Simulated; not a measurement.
# Si on a two-dimensional sheet of AlN of the honeycomb type: a line through an energy map, part 3 of 4

How does the energy of Si on a two-dimensional sheet of AlN of the honeycomb type (8 atoms of substrate and one adsorbate in a 2 × 2 cell) vary with height of Si9 above the plane of Al1, at position of Si9 along the long diagonal of the hexagonal surface cell, from above Al1 = 1.8 Å?

DFT PBE+D3(BJ), scalar-relativistic, plane waves, PAW.

## 5. The run at (1.8 Å, 2.11 Å)

Contents of input.yaml:

```yaml
crystal:
  lattice:
    - [6.242170092, 0.0, 0.0]
    - [-3.121085046, 5.4058778744, 0.0]
    - [0.0, 0.0, 17.0]
  atoms:
    - { symbol: Al, position: [0.1666666667, 0.3333333333, 0.2352941176] }
    - { symbol: Al, position: [0.1666666667, 0.8333333333, 0.2352941176] }
    - { symbol: Al, position: [0.6666666667, 0.3333333333, 0.2352941176] }
    - { symbol: Al, position: [0.6666666667, 0.8333333333, 0.2352941176] }
    - { symbol: "N", position: [0.3333333333, 0.1666666667, 0.2352941176] }
    - { symbol: "N", position: [0.3333333333, 0.6666666667, 0.2352941176] }
    - { symbol: "N", position: [0.8333333333, 0.1666666667, 0.2352941176] }
    - { symbol: "N", position: [0.8333333333, 0.6666666667, 0.2352941176] }
    - { symbol: Si, position: [0.3333333333, 0.1666666667, 0.3594117647], spin: 2.0 }
basis:
  ecutwfc: 420
kpoints:
  mp_grid: { grid: [6, 6, 1] }
hamiltonian:
  xc: pbe
  pseudopotentials: { kind: paw, paw: { folder: soft_1 } }
  dispersion: d3bj
scf:
  occupations: { method: gaussian, width: 0.05 }
output:
  forces: true
  eigenvalues: true
  populations: true
magnetization:
  spin_polarized: true
efield:
  axis: 3
  dipole_correction: true
  ramp_width: 0.04
```

On the command line:

```console
$ dft run input.yaml --threads 1 --pin off --max-ram 3072MiB --backend cpu --events-out ev --progress --plain --runs-dir out
```

Output:

```text
Warning: RAYON_NUM_THREADS=1 ignored (pool sized by the plan → 1); use --threads N
Engine: dft, aarch64-unknown-linux-gnu
Pseudopotentials: kind: paw
Pseudopotential: Al, paw, valence charge 3, recommended cutoff 420 eV (normal), <dir>
Pseudopotential: N, paw, valence charge 5, recommended cutoff 420 eV (normal), <dir>
Pseudopotential: Si, paw, valence charge 4, recommended cutoff 420 eV (normal), <dir>
Functional definition: PBE
  parameter kappa = 0.804
  parameter beta = 0.06672455060314922
  exchange = pbe_x(kappa = kappa, mu = beta*pi^2/3)
  correlation = pbe_c(beta = beta)
Crystal: 9 atoms, lattice volume = 573.655 Å³
Basis set: ecut = 420 eV, 11325 PW (Γ), exchange–correlation on 90×90×240 points (8 copies of the dense FFT grid, shifted against one another)
Bands: 28, of which v1, the nominal top of the filled ones, is band 18 counted from 1 (17 counted from 0)
Symmetry: 6 space group operations
k-points: 7 of 36 (time reversal used)
Non-local potential: Al, projectors of the file, l = 0: 2, l = 1: 2, l = 2: 1
Non-local potential: N, projectors of the file, l = 0: 2, l = 1: 2, l = 2: 1
Non-local potential: Si, projectors of the file, l = 0: 2, l = 1: 2, l = 2: 1
PAW form: soft (Blöchl's): semilocal exchange-correlation on the pseudo side does not see the compensation charge
PAW one-centre angular grid: Al, 110 points (default); XC on 64 Gauss nodes
PAW one-centre angular grid: N, 110 points (default); XC on 64 Gauss nodes
PAW one-centre angular grid: Si, 110 points (default); XC on 64 Gauss nodes
Initial density: superposition of atomic densities (neutral atoms: chi_scale 0, normalization atom)
Starting moments: Σ|m| = 2 μB on 1 of 9 sites
Initial wavefunctions: pseudopotential atomic-orbital guess
Functional: x = pbe(κ = 0.804, μ = 0.2195149727645171), c = pbe(β = 0.06672455060314922)
SCF iter   1: F=—  HF=-4341.436108 eV  |F-HF|=—  |Δ(HF+E_count)|=         —  Δρ=4.09e-2 (↑4.09e-2 ↓3.95e-2)  dr2=5.16e1  dr2_m=1.06e-1  M=2.000 μB ∫|m|=2.025 μB  β_m=0.30  ethr=3.10e-3  p=0.000 e·Å  D=1.48e-6 V/Å  ΔV_dip=-0.00 eV  dr2_dipole=3.81e-2  V_vac-E_F(+/−)=6.18/6.18 eV  ⟨swp⟩=8.9  Hψ=2390  notcnv=0  defer=8
efield: sawtooth ramp at fractional position 0.7774 (placed from the atoms, in the widest stretch of the axis that holds none; the zero of the levels goes with the place), width 0.0400; the density the first Hamiltonian is built on has a dipole p = 0.000 e·Å; the dipole correction subtracts the counter field D = 1.48e-6 V/Å, which shifts the + side's vacuum level by -0.00 eV against the − side's; the planar-averaged density in the ramp window peaks in size at 1.6e-6 e/Å³
preconditioner: auto → Resta (q_TF=auto, 1.720 Å⁻¹)  ε∞=1.6  [insulator: Δε(μ)=0.663 eV  Ē_g=10.361 eV  σ=0.050 eV  W_gap=1.00  n_scr=50 (ndim 8)  ℏωp=8.2 eV  f_vac=0.625  D(μ)=0.00/eV (n_scr^D=0)  ε∞_Penn≈1.6  vacuum switching on, ρ_ref=7.8e-3 e/Å³]
spin=Collinear: Resta preconditioning applied to the charge; magnetization (m = ρ↑ − ρ↓) channel mixes plain (no charge-response kernel on spin).
SCF iter   2: F=—  HF=-4327.847455 eV  |F-HF|=—  |Δ(HF+E_count)|=    1.36e1  Δρ=1.21e-2 (↑1.21e-2 ↓1.18e-2)  dr2=4.20e0  dr2_m=4.30e-2  M=2.000 μB ∫|m|=2.041 μB  β_m=0.30  ethr=3.10e-3  p=0.090 e·Å  D=2.84e-2 V/Å  ΔV_dip=-0.48 eV  dr2_dipole=8.76e-2  V_vac-E_F(+/−)=4.77/5.25 eV  ⟨swp⟩=4.0  Hψ=1160  notcnv=0  defer=48  κ⁻¹=1.0e0(r=1)
SCF iter   3: F=—  HF=-4326.912607 eV  |F-HF|=—  |Δ(HF+E_count)|=   9.35e-1  Δρ=8.48e-3 (↑8.11e-3 ↓8.48e-3)  dr2=9.24e-1  dr2_m=2.60e-2  M=2.000 μB ∫|m|=2.037 μB  β_m=0.30  ethr=3.10e-3  p=-0.101 e·Å  D=-3.18e-2 V/Å  ΔV_dip=0.54 eV  dr2_dipole=1.06e-2  V_vac-E_F(+/−)=4.54/4.00 eV  ⟨swp⟩=3.1  Hψ=866  notcnv=0  defer=47  κ⁻¹=1.9e-2(r=2)
SCF iter   4: F=—  HF=-4326.747871 eV  |F-HF|=—  |Δ(HF+E_count)|=   1.65e-1  Δρ=4.13e-3 (↑3.95e-3 ↓4.13e-3)  dr2=2.04e-1  dr2_m=1.59e-2  M=2.000 μB ∫|m|=2.034 μB  β_m=0.30  ethr=2.57e-3  p=-0.203 e·Å  D=-6.41e-2 V/Å  ΔV_dip=1.09 eV  dr2_dipole=5.77e-6  V_vac-E_F(+/−)=4.39/3.30 eV  ⟨swp⟩=2.4  Hψ=583  notcnv=0  defer=48  κ⁻¹=3.3e-3(r=3)
SCF iter   5: F=—  HF=-4326.737555 eV  |F-HF|=—  |Δ(HF+E_count)|=   1.03e-2  Δρ=1.51e-3 (↑1.51e-3 ↓1.50e-3)  dr2=6.65e-3  dr2_m=9.74e-3  M=2.000 μB ∫|m|=2.034 μB  β_m=0.30  ethr=5.67e-4  p=-0.238 e·Å  D=-7.51e-2 V/Å  ΔV_dip=1.28 eV  dr2_dipole=4.56e-5  V_vac-E_F(+/−)=4.22/2.94 eV  ⟨swp⟩=4.1  Hψ=743  notcnv=0  defer=48  κ⁻¹=4.9e-4(r=4)
SCF iter   6: F=—  HF=-4326.753005 eV  |F-HF|=—  |Δ(HF+E_count)|=   1.55e-2  Δρ=1.15e-3 (↑1.15e-3 ↓1.04e-3)  dr2=1.28e-3  dr2_m=5.87e-3  M=2.000 μB ∫|m|=2.036 μB  β_m=1.20  ethr=1.85e-5  p=-0.237 e·Å  D=-7.47e-2 V/Å  ΔV_dip=1.27 eV  dr2_dipole=4.46e-6  V_vac-E_F(+/−)=4.20/2.93 eV  ⟨swp⟩=2.3  Hψ=648  notcnv=0  defer=47
Mixer restart at iter 6: flushing history
spin-set hold released at iteration 6 (site moments contracting): the magnetisation degrees of freedom join the quasi-Newton model from the next iteration; the mixer history was flushed
SCF iter   7: F=—  HF=-4326.774724 eV  |F-HF|=—  |Δ(HF+E_count)|=   2.17e-2  Δρ=3.40e-4 (↑3.40e-4 ↓3.23e-4)  dr2=8.88e-4  dr2_m=3.20e-4  M=2.000 μB ∫|m|=2.047 μB  β_m=1.20  ethr=3.56e-6  p=-0.238 e·Å  D=-7.50e-2 V/Å  ΔV_dip=1.28 eV  dr2_dipole=5.14e-6  V_vac-E_F(+/−)=4.18/2.91 eV  ⟨swp⟩=3.1  Hψ=870  notcnv=0  defer=47  κ⁻¹=1.0e0(r=1)
density mixer auto → broyden: gapped, with many states about μ (density of states about μ 0.26 of a free-electron gas's, 50 screened modes)
SCF iter   8: F=—  HF=-4326.775266 eV  |F-HF|=—  |Δ(HF+E_count)|=   5.42e-4  Δρ=1.63e-4 (↑1.55e-4 ↓1.63e-4)  dr2=3.85e-4  dr2_m=9.93e-6  M=2.000 μB ∫|m|=2.050 μB  β_m=1.20  ethr=2.47e-6  p=-0.237 e·Å  D=-7.46e-2 V/Å  ΔV_dip=1.27 eV  dr2_dipole=3.37e-7  V_vac-E_F(+/−)=4.18/2.91 eV  ⟨swp⟩=2.0  Hψ=695  notcnv=0  defer=47  κ⁻¹=7.4e-2(r=2)
SCF iter   9: F=—  HF=-4326.775267 eV  |F-HF|=—  |Δ(HF+E_count)|=   1.09e-6  Δρ=8.75e-5 (↑8.62e-5 ↓8.75e-5)  dr2=1.20e-4  dr2_m=1.83e-6  M=2.000 μB ∫|m|=2.050 μB  β_m=1.20  ethr=1.07e-6  p=-0.237 e·Å  D=-7.48e-2 V/Å  ΔV_dip=1.27 eV  dr2_dipole=1.81e-6  V_vac-E_F(+/−)=4.18/2.91 eV  ⟨swp⟩=2.0  Hψ=519  notcnv=0  defer=47  κ⁻¹=7.2e-3(r=3)
SCF iter  10: F=—  HF=-4326.775347 eV  |F-HF|=—  |Δ(HF+E_count)|=   8.04e-5  Δρ=2.21e-5 (↑2.14e-5 ↓2.21e-5)  dr2=9.60e-6  dr2_m=5.10e-7  M=2.000 μB ∫|m|=2.050 μB  β_m=1.20  ethr=3.34e-7  p=-0.239 e·Å  D=-7.53e-2 V/Å  ΔV_dip=1.28 eV  dr2_dipole=3.64e-9  V_vac-E_F(+/−)=4.19/2.91 eV  ⟨swp⟩=2.0  Hψ=597  notcnv=0  defer=47  κ⁻¹=1.6e-3(r=4)
SCF iter  11: F=—  HF=-4326.775314 eV  |F-HF|=—  |Δ(HF+E_count)|=   3.31e-5  Δρ=8.12e-6 (↑7.43e-6 ↓8.12e-6)  dr2=2.03e-6  dr2_m=2.95e-8  M=2.000 μB ∫|m|=2.050 μB  β_m=1.20  ethr=2.67e-8  p=-0.239 e·Å  D=-7.54e-2 V/Å  ΔV_dip=1.28 eV  dr2_dipole=3.16e-9  V_vac-E_F(+/−)=4.19/2.90 eV  ⟨swp⟩=2.0  Hψ=578  notcnv=0  defer=47  κ⁻¹=3.7e-4(r=5)
SCF iter  12: F=—  HF=-4326.775315 eV  |F-HF|=—  |Δ(HF+E_count)|=   8.78e-7  Δρ=3.49e-6 (↑3.49e-6 ↓3.24e-6)  dr2=2.50e-7  dr2_m=3.85e-9  M=2.000 μB ∫|m|=2.050 μB  β_m=1.20  ethr=5.63e-9  p=-0.239 e·Å  D=-7.54e-2 V/Å  ΔV_dip=1.28 eV  dr2_dipole=4.06e-9  V_vac-E_F(+/−)=4.18/2.90 eV  ⟨swp⟩=2.0  Hψ=559  notcnv=0  defer=47  κ⁻¹=5.0e-5(r=6)
SCF iter  13: F=—  HF=-4326.775315 eV  |F-HF|=—  |Δ(HF+E_count)|=   2.97e-7  Δρ=1.71e-6 (↑1.71e-6 ↓1.64e-6)  dr2=5.36e-8  dr2_m=7.80e-10  M=2.000 μB ∫|m|=2.050 μB  β_m=1.20  ethr=2.78e-10  p=-0.239 e·Å  D=-7.54e-2 V/Å  ΔV_dip=1.28 eV  dr2_dipole=5.63e-10  V_vac-E_F(+/−)=4.18/2.90 eV  ⟨swp⟩=20.6  Hψ=2930  notcnv=0  κ⁻¹=9.8e-6(r=7)
SCF iter  14: F=-4326.775315 eV  HF=-4326.775315 eV  |F-HF|=5.87e-9  |Δ(HF+E_count)|=   8.83e-8  Δρ=5.93e-7 (↑5.84e-7 ↓5.93e-7)  dr2=7.37e-9  dr2_m=7.15e-11  M=2.000 μB ∫|m|=2.050 μB  ethr=1.49e-10  p=-0.239 e·Å  D=-7.54e-2 V/Å  ΔV_dip=1.28 eV  dr2_dipole=2.56e-11  V_vac-E_F(+/−)=4.18/2.90 eV  ⟨swp⟩=7.6  Hψ=1562  notcnv=0
SCF 1 converged in 14 iterations: F = -4326.775315 eV  dr2 = 7.37e-9
this state was not tested for a lower state beside it, because the mixer in use, unlike msr1, does not test its closes by its own steps (another_mixer; see scf.mixing.algorithm and scf.lower_state_search)
SCF converged after 14 iterations
Magnetization: 2.0000 μB (19.0000 up, 17.0000 down)
Absolute magnetization: 2.0527 μB (∫|ρ↑−ρ↓|, with the PAW one-centre terms)
Spin contamination: 0.0071 ħ² per cell (⟨S²⟩ above its minimum at these occupations)
Per-site moments (μB) at R_I (Å): [(0.005929309058076319, 0.7433082077310619), (0.005929309058076303, 0.7433082077310617), (0.005929309058076324, 0.7433082077310619), (0.00019749797960819592, 0.7433082077310619), (0.07115081772566646, 0.7433082077310617), (0.03006603186136611, 0.7433082077310619), (0.03006603186136604, 0.7433082077310619), (0.030066031861366097, 0.743308207731062), (0.33641526772249675, 0.8703750002887503)]
Free energy (F): -4326.775315 eV
Harris-Foulkes:  -4326.775315 eV  (|F-HF|=5.87e-9)
Internal energy: -4326.775315 eV  (E = F + TS)
E sigma→0 (E₀):  -4326.775315 eV
Fermi energy:    -1.329745 eV
Dipole field:    D = -0.075414 V/Å  (p = -0.239079 e·Å, saw-weighted, corrected)
Work function:   Φ+ = 4.1845 eV   Φ− = 2.9024 eV
Levels:          The Fermi level and band energies are counted from a zero that moves with the ramp; work functions are not
--- Per-component energies (eV) ---
  E_band       = -296.745079
  E_kinetic    = 652.913075
  E_local      = -8010.778791  (includes V_loc(G=0)·N_el)
  E_nonlocal   = 203.801176
  E_hartree    = 3710.783340
  E_xc         = -444.905498
  E_vxc        = -464.622717  (∫ρ·V_xc dr)
  E_paw        = -2902.443392  (= ΣΔE_a)
  E_vpaw       = -97.416302  (= ΣTr[D̂ρ^β])
  E_aug_tail   = 0.003515  (compensation charges beyond the density's cutoff)
  E_efield     = 0.009015  (sawtooth field / dipole correction)
  E_vefield    = -2.209703  (∫n·V_field dr)
  E_ewald      = 2464.868424
  E_disp       = -1.026179  (pairwise vdW)
  E_smearing   = -0.000000  (= −TS)
  E_closure    = -0.000000  (closes the sum)
  Σ components = -4326.775315   (vs F -4326.775315, Δ=0.00e0)
--- Forces (eV/Å), atoms counted from 1 ---
  atom   1  Al    -1.19820850     0.69178600     0.57557593
  atom   2  Al     0.00000000    -1.38357200     0.57557593
  atom   3  Al     1.19820850     0.69178600     0.57557593
  atom   4  Al     0.00000000    -0.00000000     0.25365901
  atom   5  N     -0.00000000     0.00000000    -0.17724110
  atom   6  N      0.10216435     0.05898462    -0.51462642
  atom   7  N     -0.00000000    -0.11796923    -0.51462642
  atom   8  N     -0.10216435     0.05898462    -0.51462642
  atom   9  Si    -0.00000000    -0.00000000    -0.25917442
  max |Σ_I F_I| component: 9.20e-5 eV/Å
--- Band table (eV; the first three rows and the last of 14) ---
  k-point 0 ↑: bands = ["-18.2204", "-16.6659", "-15.8976", "-15.8976", "-9.3511", "-9.1082", "-9.1082", "-8.3840", "-5.6130", "-5.6130", "-5.3931", "-5.0781", "-4.9740", "-4.4704", "-4.4704", "-3.9034", "-3.9034", "-2.2319", "-2.2319", "-0.7026", "1.0901", "1.6248", "1.8127", "1.9376", "1.9376", "2.4589", "2.4589", "2.4639"]
  k-point 1 ↑: bands = ["-18.1858", "-16.6708", "-15.9771", "-15.9049", "-9.3386", "-8.9957", "-8.9027", "-8.2138", "-5.8986", "-5.6746", "-5.3705", "-5.2108", "-5.0138", "-4.7877", "-4.5234", "-4.0590", "-3.9527", "-2.1529", "-2.1207", "-0.4548", "1.1659", "1.6534", "1.8887", "1.9924", "2.0684", "2.4465", "2.7065", "2.7139"]
  k-point 2 ↑: bands = ["-18.1103", "-16.6801", "-16.1390", "-15.9195", "-9.3106", "-8.7316", "-8.3739", "-7.7763", "-6.5002", "-5.9990", "-5.6828", "-5.2891", "-5.2574", "-5.0215", "-4.6308", "-4.3132", "-4.0404", "-2.0077", "-1.9546", "0.0458", "1.2496", "1.5924", "2.0790", "2.2420", "2.2787", "2.6722", "3.0759", "3.3155"]
  k-point 6 ↓: bands = ["-17.9033", "-16.4654", "-16.4599", "-15.7998", "-8.4248", "-7.9963", "-7.8770", "-7.0506", "-6.9850", "-6.9565", "-5.4555", "-5.4295", "-5.0761", "-4.7835", "-4.7809", "-4.5478", "-3.7429", "-0.5606", "-0.4988", "0.8980", "1.5406", "1.5879", "2.0356", "2.3527", "3.4497", "3.6701", "3.6978", "3.7696"]
--- Löwdin populations: 9 sites ---
  site symbol       q [e]    m [muB]
     0     Al      1.8831     0.0689
     1     Al      1.8831     0.0689
     2     Al      1.8831     0.0689
     3     Al      1.8323     0.0011
     4      N      5.9965     0.0843
     5      N      6.0668     0.0446
     6      N      6.0668     0.0446
     7      N      6.0668     0.0446
     8     Si      3.9450     1.5231
  spilling = 0.010468 (of n_electrons = 36.000000)
```

Wall time 33 s (1 thread of Arm Neoverse V2, shared host); peak memory 0.71 GiB.

This gives gap on the mesh 1.06 eV; ionisation potential 4.71 eV (top face), 3.43 eV (bottom face); electron affinity 3.65 eV (top face), 2.37 eV (bottom face); dipole along +c -0.239 e·Å per cell.

(Part 3 of 4 ends here.)
